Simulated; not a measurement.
# ZnCdO2 (ordered alloy on rocksalt lattice): Wannier functions and tight-binding models, part 4 of 4

Where do the localised orbitals of ZnCdO2 (ordered alloy on rocksalt lattice) sit, how far are they spread, and how do the settings change that? Plan: PBE, anion s p, 6×6×4; PBE, anion s p, 4×4×4; PBE, anion s p, 8×8×6; PBE, anion p, 6×6×4; PBE, metal d and anion p, 6×6×4; PBE, metal d and anion p, disentangled, 6×6×4; PBE, metal d, 6×6×4; r2SCAN, anion s p, 6×6×4; r2SCAN, metal d, 6×6×4; r2SCAN, metal d and anion p, disentangled, 6×6×4; HSE06, anion s p, 6×6×4; HSE06, anion p, 6×6×4 (level, trial orbitals, Wannier mesh).

Plane waves, PAW.

## (9) r2SCAN, anion s p, 6×6×4

The input, input.yaml:

```yaml
crystal:
  lattice:
    - [3.2014430194, 0.0, 0.0]
    - [0.0, 3.2014430194, 0.0]
    - [0.0, 0.0, 4.5150801529]
  atoms:
    - { symbol: Cd, position: [0.0, 0.0, 0.0] }
    - { symbol: O, position: [0.0, 0.0, 0.5] }
    - { symbol: Zn, position: [0.5, 0.5, 0.5] }
    - { symbol: O, position: [0.5, 0.5, 0.0] }
kpoints:
  mp_grid: { grid: [6, 6, 4] }
  band_path:
    path:
      - [[0.0, 0.0, 0.0], [2.221380266639e-50, 0.5, 0.0], [0.5, 0.5, 0.0], [0.0, 0.0, 0.0], [0.0, 0.0, 0.5], [2.221380266639e-50, 0.5, 0.5], [0.5, 0.5, 0.5], [0.0, 0.0, 0.5]]
      - [[2.221380266639e-50, 0.5, 0.0], [2.221380266639e-50, 0.5, 0.5]]
      - [[0.5, 0.5, 0.0], [0.5, 0.5, 0.5]]
    npoints: 10
hamiltonian:
  xc: r2scan
scf:
  occupations: { method: fermi_dirac, width: 0.02 }
  n_extra_bands: 6
output:
  forces: false
  stress: false
  eigenvalues: true
  wannier:
    kmesh: [6, 6, 4]
    projections: [{ species: O, l: s, shell: 2 }, { species: O, l: p, shell: 2 }]
    minimise: true
    write_hr: true
    conv_tol: 1.0e-08
    max_iter: 3000
```

Launch:

```
$ dft run input.yaml --threads 4 --pin off --max-ram 3686MiB --backend cpu --events-out ev --progress --plain --runs-dir out
```

What it wrote, cut to the lines that bear on the results:

```text
Warning: RAYON_NUM_THREADS=4 ignored (pool sized by the plan → 4); use --threads N
scf.n_extra_bands = 6 over 22 filled bands (N_el = 44.0): the run solves 28 bands
[...]
Pseudopotentials: kind: paw
Pseudopotential: Cd, paw, valence charge 20, recommended cutoff 500 eV (meta_gga), Cd.paw
Pseudopotential: O, paw, valence charge 6, recommended cutoff 500 eV (meta_gga), O.paw
Pseudopotential: Zn, paw, valence charge 12, recommended cutoff 500 eV (meta_gga), Zn.paw
[...]
Fermi energy:    11.404350 eV
[...]
--- Band table (eV; the first three rows and the last of 30) ---
[... band rows left out ...]
[...]
Wannier search: line search 1 of at most 3000: gauge-dependent spread (as the search counts it) 1.4208302 Å², largest recent change 1.4e-1 Å² and fall left 2.2e-4 Å² against conv_tol 1.0e-8 Å², 0 stops escaped
Wannier search: line search 100 of at most 3000: gauge-dependent spread (as the search counts it) 0.9662295 Å², largest recent change 1.9e-6 Å² and fall left 5.4e-8 Å² against conv_tol 1.0e-8 Å², 1 stop escaped
```

Run time: 4.8 s. Hardware: 4 threads of Arm Neoverse V1, shared host; peak memory 0.43 GiB.

wannier.win names the bands that the functions span: 5-6, 17-22 (counted from 1; 22 are filled).

The head of wannier.spreads.toml:

```toml
omega_i_ang2 = 13.86058051238129
omega_d_ang2 = 0.0010571446078939414
omega_od_ang2 = 0.9651644198947907
omega_total_ang2 = 14.826802076883975
least_projectability = 0.54683244475269
b_vectors_match_mmn = true
n_iter = 139
converged = true
rejected_fitted_steps = 2
```

The functions (centres in Å, on-site energies from the highest level of the last filled band):

```
n       x       y       z  spread (Å²)  on-site (eV)  nearest atoms  distance (Å)
1   0.017   0.292   2.313        1.774        -7.181             O2          0.30
2   1.710   1.493   0.258        1.744        -7.455             O4          0.30
3   0.001  -0.005   2.055        2.099        -4.339             O2          0.20
4   0.247  -0.158   2.328        1.737        -7.494             O2          0.30
5  -0.265  -0.126   2.324        1.746        -7.419             O2          0.30
6   1.698   1.504  -0.269        1.746        -7.430             O4          0.30
7   1.361   1.571   0.005        1.990        -5.470             O4          0.24
8   1.629   1.840   0.005        1.990        -5.467             O4          0.24
```

Along the path each interpolated band stays within 0.00, 0.01, 0.20, 0.11, 0.04, 0.08, 0.01, 0.02 eV of the nearest computed level, from the lowest band up.

## (10) r2SCAN, metal d, 6×6×4

input.yaml, as its differences from that of step 9:

```diff
@@ -29,3 +29,3 @@
     kmesh: [6, 6, 4]
-    projections: [{ species: O, l: s, shell: 2 }, { species: O, l: p, shell: 2 }]
+    projections: [{ species: Cd, l: d, shell: 4 }, { species: Zn, l: d, shell: 3 }]
     minimise: true
```

Launch:

```
$ dft run input.yaml --threads 4 --pin off --max-ram 3686MiB --backend cpu --events-out ev --progress --plain --runs-dir out
```

What it wrote, cut to the lines that bear on the results:

```text
Warning: RAYON_NUM_THREADS=4 ignored (pool sized by the plan → 4); use --threads N
scf.n_extra_bands = 6 over 22 filled bands (N_el = 44.0): the run solves 28 bands
[...]
Pseudopotentials: kind: paw
Pseudopotential: Cd, paw, valence charge 20, recommended cutoff 500 eV (meta_gga), Cd.paw
Pseudopotential: O, paw, valence charge 6, recommended cutoff 500 eV (meta_gga), O.paw
Pseudopotential: Zn, paw, valence charge 12, recommended cutoff 500 eV (meta_gga), Zn.paw
[...]
SCF converged after 9 iterations
Free energy (F): -12730.929338 eV
[...]
E sigma→0 (E₀):  -12730.928989 eV
Entropy (-TS):   -0.000697 eV (-0.174 meV/atom)
Fermi energy:    11.404350 eV
[...]
--- Band table (eV; the first three rows and the last of 30) ---
[... band rows left out ...]
[...]
Wannier search: line search 1 of at most 3000: gauge-dependent spread (as the search counts it) 0.9102065 Å², largest recent change 4.8e-2 Å² and fall left 2.6e-5 Å² against conv_tol 1.0e-8 Å², 0 stops escaped
```

Wall time 4.6 s (4 threads of Arm Neoverse V1, shared host); peak memory 0.43 GiB.

wannier.win names the bands that the functions span: 7-16 (counted from 1; 22 are filled).

The head of wannier.spreads.toml:

```toml
omega_i_ang2 = 11.311292421935171
omega_d_ang2 = 0.000000000000000000000000013754414348213716
omega_od_ang2 = 0.9101604379715506
omega_total_ang2 = 12.221452859906721
least_projectability = 0.60988644401096
b_vectors_match_mmn = true
n_iter = 8
converged = true
rejected_fitted_steps = 0
```

The functions (centres in Å, on-site energies from the highest level of the last filled band):

```
 n      x      y      z  spread (Å²)  on-site (eV)  nearest atoms  distance (Å)
 1  0.000  0.000  0.000        1.634        -7.085            Cd1          0.00
 2  0.000  0.000  0.000        1.111        -7.041            Cd1          0.00
 3  0.000  0.000  0.000        1.111        -7.041            Cd1          0.00
 4  0.000  0.000  0.000        1.083        -7.043            Cd1          0.00
 5  0.000  0.000  0.000        1.693        -7.091            Cd1          0.00
 6  1.601  1.601  2.258        1.389        -6.010            Zn3          0.00
 7  1.601  1.601  2.258        0.951        -5.920            Zn3          0.00
 8  1.601  1.601  2.258        0.951        -5.920            Zn3          0.00
 9  1.601  1.601  2.258        0.978        -5.923            Zn3          0.00
10  1.601  1.601  2.258        1.320        -5.995            Zn3          0.00
```

Along the path each interpolated band stays within 0.04, 0.04, 0.07, 0.06, 0.04, 0.04, 0.09, 0.03, 0.03, 0.10 eV of the nearest computed level, from the lowest band up.

## (11) r2SCAN, metal d and anion p, disentangled, 6×6×4

input.yaml, as its differences from that of step 10:

```diff
@@ -22,3 +22,3 @@
   occupations: { method: fermi_dirac, width: 0.02 }
-  n_extra_bands: 6
+  n_extra_bands: 16
 output:
@@ -29,3 +29,6 @@
     kmesh: [6, 6, 4]
-    projections: [{ species: Cd, l: d, shell: 4 }, { species: Zn, l: d, shell: 3 }]
+    projections:
+      - { species: Cd, l: d, shell: 4 }
+      - { species: Zn, l: d, shell: 3 }
+      - { species: O, l: p, shell: 2 }
     minimise: true
@@ -34 +37,2 @@
     max_iter: 3000
+    disentanglement: { window: [1.38, 20.4], frozen_window: [5.38, 12.4] }
```

Launch:

```
$ dft run input.yaml --threads 4 --pin off --max-ram 3686MiB --backend cpu --events-out ev --progress --plain --runs-dir out
```

What it wrote, cut to the lines that bear on the results:

```text
Warning: RAYON_NUM_THREADS=4 ignored (pool sized by the plan → 4); use --threads N
scf.n_extra_bands = 16 over 22 filled bands (N_el = 44.0): the run solves 38 bands
[...]
Pseudopotentials: kind: paw
Pseudopotential: Cd, paw, valence charge 20, recommended cutoff 500 eV (meta_gga), Cd.paw
Pseudopotential: O, paw, valence charge 6, recommended cutoff 500 eV (meta_gga), O.paw
Pseudopotential: Zn, paw, valence charge 12, recommended cutoff 500 eV (meta_gga), Zn.paw
[...]
SCF converged after 9 iterations
Free energy (F): -12730.929338 eV
[...]
E sigma→0 (E₀):  -12730.928989 eV
Entropy (-TS):   -0.000697 eV (-0.174 meV/atom)
Fermi energy:    11.404392 eV
[...]
--- Band table (eV; the first three rows and the last of 30) ---
[...]
Wannier search: line search 1 of at most 3000: gauge-dependent spread (as the search counts it) 0.4558365 Å², largest recent change 5.9e-2 Å² and fall left 1.7e-1 Å² against conv_tol 1.0e-8 Å², 0 stops escaped
```

Run time: 7.5 s. Hardware: 4 threads of Arm Neoverse V1, shared host; peak memory 0.47 GiB.

The windows are typed on the program's own energy scale, on which the last band filled by count tops at 11.38 eV.

The head of wannier.spreads.toml:

```toml
omega_i_ang2 = 11.092863852565188
omega_d_ang2 = 0.000000021764153280061264
omega_od_ang2 = 0.4516809360572806
omega_total_ang2 = 11.544544810386622
least_projectability = 1.829049307576939e-5
b_vectors_match_mmn = true
n_iter = 31
converged = true
rejected_fitted_steps = 2
dis_converged = true
dis_n_iter = 130
dis_n_moved = 0
dis_level_miss = 0.005258687482291914
```

The functions (centres in Å, on-site energies from the highest level of the last filled band):

```
 n      x      y      z  spread (Å²)  on-site (eV)  nearest atoms  distance (Å)
 1  0.000  0.000  0.000        1.000        -6.053            Cd1          0.00
 2  0.000  0.000  0.000        0.580        -6.669            Cd1          0.00
 3  0.000  0.000  0.000        0.580        -6.669            Cd1          0.00
 4  0.000  0.000  0.000        0.573        -6.678            Cd1          0.00
 5  0.000  0.000  0.000        0.625        -6.095            Cd1          0.00
 6  1.601  1.601  2.258        0.414        -5.461            Zn3          0.00
 7  1.601  1.601  2.258        0.312        -5.687            Zn3          0.00
 8  1.601  1.601  2.258        0.312        -5.687            Zn3          0.00
 9  1.601  1.601  2.258        0.315        -5.682            Zn3          0.00
10  1.601  1.601  2.258        0.350        -5.477            Zn3          0.00
11  0.000  0.000  2.258        1.042        -3.350             O2          0.00
12  0.000  0.000  2.258        1.106        -3.454             O2          0.00
13  0.000  0.000  2.258        1.106        -3.454             O2          0.00
14  1.601  1.601  0.000        1.130        -3.429             O4          0.00
15  1.601  1.601  0.000        1.049        -3.306             O4          0.00
16  1.601  1.601  0.000        1.049        -3.306             O4          0.00
```

Along the path each interpolated band stays within 0.57, 0.08, 0.03, 0.14, 0.18, 0.14, 0.08, 0.03, 0.02, 0.33, 0.58, 0.19 and so on, 0.96 at most for the rest, eV of the nearest computed level, from the lowest band up; bands outside the frozen window needn't match, and between the mesh's points a coarse mesh lets the others stray too.

The least projectability is 0.00: some state is hardly reached by the trial orbitals.

## (12) HSE06, anion s p, 6×6×4

The input, input.yaml:

```yaml
crystal:
  lattice:
    - [3.2014430194, 0.0, 0.0]
    - [0.0, 3.2014430194, 0.0]
    - [0.0, 0.0, 4.5150801529]
  atoms:
    - { symbol: Cd, position: [0.0, 0.0, 0.0] }
    - { symbol: O, position: [0.0, 0.0, 0.5] }
    - { symbol: Zn, position: [0.5, 0.5, 0.5] }
    - { symbol: O, position: [0.5, 0.5, 0.0] }
kpoints:
  mp_grid: { grid: [6, 6, 4] }
  band_path:
    path:
      - [0.0, 0.0, 0.0]
      - [0.0, 0.5, 0.0]
      - [0.5, 0.5, 0.0]
      - [0.0, 0.0, 0.5]
      - [0.0, 0.5, 0.5]
      - [0.5, 0.5, 0.5]
    npoints: 1
hamiltonian:
  xc: hse06
scf:
  occupations: { method: fermi_dirac, width: 0.02 }
  n_extra_bands: 6
output:
  forces: false
  stress: false
  eigenvalues: true
  wannier:
    kmesh: [6, 6, 4]
    projections: [{ species: O, l: s, shell: 2 }, { species: O, l: p, shell: 2 }]
    minimise: true
    write_hr: true
    conv_tol: 1.0e-08
    max_iter: 3000
```

Launch:

```
$ dft run input.yaml --threads 4 --pin off --max-ram 3686MiB --backend cpu --events-out ev --progress --plain --runs-dir out
```

What it wrote, cut to the lines that bear on the results:

```text
Warning: RAYON_NUM_THREADS=4 ignored (pool sized by the plan → 4); use --threads N
scf.n_extra_bands = 6 over 22 filled bands (N_el = 44.0): the run solves 28 bands
[...]
Pseudopotentials: kind: paw
Pseudopotential: Cd, paw, valence charge 20, recommended cutoff 420 eV (normal), Cd.paw
Pseudopotential: O, paw, valence charge 6, recommended cutoff 420 eV (normal), O.paw
Pseudopotential: Zn, paw, valence charge 12, recommended cutoff 420 eV (normal), Zn.paw
[...]
E sigma→0 (E₀):  -12710.874600 eV
Fermi energy:    11.109790 eV
[...]
--- Band table (eV; the first three rows and the last of 30) ---
[... band rows left out ...]
[...]
Wannier search: line search 1 of at most 3000: gauge-dependent spread (as the search counts it) 1.4124934 Å², largest recent change 1.2e-1 Å² and fall left 1.4e-4 Å² against conv_tol 1.0e-8 Å², 0 stops escaped
Wannier search: line search 100 of at most 3000: gauge-dependent spread (as the search counts it) 0.8660097 Å², largest recent change 1.4e-7 Å² and fall left 4.9e-9 Å² against conv_tol 1.0e-8 Å², 1 stop escaped
```

Run time: 3 min. Hardware: 4 threads of Arm Neoverse V1, shared host; peak memory 1.9 GiB.

wannier.win names the bands that the functions span: 5-6, 17-22 (counted from 1; 22 are filled).

The head of wannier.spreads.toml:

```toml
omega_i_ang2 = 11.781293759452637
omega_d_ang2 = 0.0012649321075604311
omega_od_ang2 = 0.8647355240407634
omega_total_ang2 = 12.647294215600962
least_projectability = 0.6353429294987368
b_vectors_match_mmn = true
n_iter = 134
converged = true
rejected_fitted_steps = 2
```

The functions (centres in Å, on-site energies from the top of the filled bands):

```
n       x       y       z  spread (Å²)  on-site (eV)  nearest atoms  distance (Å)
1   0.041   0.306   2.316        1.437        -7.541             O2          0.31
2   1.710   1.492   0.270        1.488        -7.678             O4          0.31
3   0.002  -0.005   2.051        1.867        -4.511             O2          0.21
4   0.244  -0.188   2.331        1.419        -7.780             O2          0.32
5  -0.288  -0.110   2.323        1.428        -7.654             O2          0.32
6   1.705   1.496  -0.274        1.485        -7.688             O4          0.31
7   1.352   1.570   0.002        1.761        -5.759             O4          0.25
8   1.631   1.849   0.002        1.762        -5.757             O4          0.25
```

## (13) HSE06, anion p, 6×6×4

input.yaml, as its differences from that of step 12:

```diff
@@ -32,3 +32,3 @@
     kmesh: [6, 6, 4]
-    projections: [{ species: O, l: s, shell: 2 }, { species: O, l: p, shell: 2 }]
+    projections: [{ species: O, l: p, shell: 2 }]
     minimise: true
```

Launch:

```
$ dft run input.yaml --threads 4 --pin off --max-ram 3686MiB --backend cpu --events-out ev --progress --plain --runs-dir out
```

What it wrote, cut to the lines that bear on the results:

```text
Warning: RAYON_NUM_THREADS=4 ignored (pool sized by the plan → 4); use --threads N
scf.n_extra_bands = 6 over 22 filled bands (N_el = 44.0): the run solves 28 bands
[...]
Pseudopotentials: kind: paw
Pseudopotential: Cd, paw, valence charge 20, recommended cutoff 420 eV (normal), Cd.paw
Pseudopotential: O, paw, valence charge 6, recommended cutoff 420 eV (normal), O.paw
Pseudopotential: Zn, paw, valence charge 12, recommended cutoff 420 eV (normal), Zn.paw
[...]
Free energy (F): -12710.874600 eV
Frozen-core exchange: fock
[...]
E sigma→0 (E₀):  -12710.874600 eV
Fermi energy:    11.109790 eV
[...]
--- Band table (eV; the first three rows and the last of 30) ---
[... band rows left out ...]
[...]
Wannier search: line search 1 of at most 3000: gauge-dependent spread (as the search counts it) 0.1842829 Å², largest recent change 6.2e-3 Å² and fall left 3.1e-6 Å² against conv_tol 1.0e-8 Å², 0 stops escaped
```

It took 3.4 min on 4 threads of Arm Neoverse V1, shared host; peak memory 1.9 GiB.

wannier.win names the bands that the functions span: 17-22 (counted from 1; 22 are filled).

The head of wannier.spreads.toml:

```toml
omega_i_ang2 = 11.859963204778701
omega_d_ang2 = 0.000000000000000000000000007861272140446807
omega_od_ang2 = 0.1842770171018609
omega_total_ang2 = 12.044240221880562
least_projectability = 0.6435946881556613
b_vectors_match_mmn = true
n_iter = 8
converged = true
rejected_fitted_steps = 0
```

The functions (centres in Å, on-site energies from the top of the filled bands):

```
n      x      y      z  spread (Å²)  on-site (eV)  nearest atoms  distance (Å)
1  0.000  0.000  2.258        2.073        -2.614             O2          0.00
2  0.000  0.000  2.258        1.898        -2.960             O2          0.00
3  0.000  0.000  2.258        1.898        -2.960             O2          0.00
4  1.601  1.601  0.000        1.947        -2.860             O4          0.00
5  1.601  1.601  0.000        2.114        -2.531             O4          0.00
6  1.601  1.601  0.000        2.114        -2.531             O4          0.00
```

## (14) Comparison

```
                                             run  functions  total spread (Å²)  invariant part (Å²)  mean spread (Å²)  largest miss of a band (eV)     time
                           PBE, anion s p, 6×6×4          8             13.344               12.416             1.668                         0.42    2.7 s
                           PBE, anion s p, 4×4×4          8             12.417               11.513             1.552                         0.42    2.1 s
                           PBE, anion s p, 8×8×6          8             14.138               13.203             1.767                         0.42      4 s
                             PBE, anion p, 6×6×4          6             12.622               12.414             2.104                         0.47    2.3 s
                 PBE, metal d and anion p, 6×6×4         16             11.631               11.271             0.727                         0.12    2.7 s
   PBE, metal d and anion p, disentangled, 6×6×4         16             12.114               11.560             0.757                         0.68    5.1 s
                             PBE, metal d, 6×6×4         10             10.142                9.657             1.014                         0.30    2.4 s
                        r2SCAN, anion s p, 6×6×4          8             14.827               13.861             1.853                         0.20    4.8 s
                          r2SCAN, metal d, 6×6×4         10             12.221               11.311             1.222                         0.10    4.6 s
r2SCAN, metal d and anion p, disentangled, 6×6×4         16             11.545               11.093             0.722                         0.96    7.5 s
                         HSE06, anion s p, 6×6×4          8             12.647               11.781             1.581                  not checked    3 min
                           HSE06, anion p, 6×6×4          6             12.044               11.860             2.007                  not checked  3.4 min
```

## (15) Summary of results

The summary covers parts 1 to 4.

```
                                                      quantity                                 value
                           total spread, PBE, anion s p, 6×6×4             13.34 Å² over 8 functions
                           total spread, PBE, anion s p, 4×4×4             12.42 Å² over 8 functions
                           total spread, PBE, anion s p, 8×8×6             14.14 Å² over 8 functions
                             total spread, PBE, anion p, 6×6×4             12.62 Å² over 6 functions
                 total spread, PBE, metal d and anion p, 6×6×4            11.63 Å² over 16 functions
   total spread, PBE, metal d and anion p, disentangled, 6×6×4            12.11 Å² over 16 functions
                             total spread, PBE, metal d, 6×6×4            10.14 Å² over 10 functions
                        total spread, r2SCAN, anion s p, 6×6×4             14.83 Å² over 8 functions
                          total spread, r2SCAN, metal d, 6×6×4            12.22 Å² over 10 functions
total spread, r2SCAN, metal d and anion p, disentangled, 6×6×4            11.54 Å² over 16 functions
                         total spread, HSE06, anion s p, 6×6×4             12.65 Å² over 8 functions
                           total spread, HSE06, anion p, 6×6×4             12.04 Å² over 6 functions
                                      centres of the first set  0.24 to 0.31 Å from the nearest atom
```

In words: With PBE, anion s p, 6×6×4 the 8 functions move off the atoms, with a mean spread of 1.67 Å²; 93 % of the total is gauge invariant. The total spread goes from 12.42 Å² on 4×4×4 to 14.14 Å² on 8×8×6: finite differences in k understate it on coarse meshes, while the largest miss of a band stays at 0.42 eV. On one set and mesh the functional gives 13.34 (PBE), 14.83 (r2SCAN), 12.65 (HSE06) Å². The disentangled models miss some band by up to 1.0 eV, which may lie outside their frozen windows.
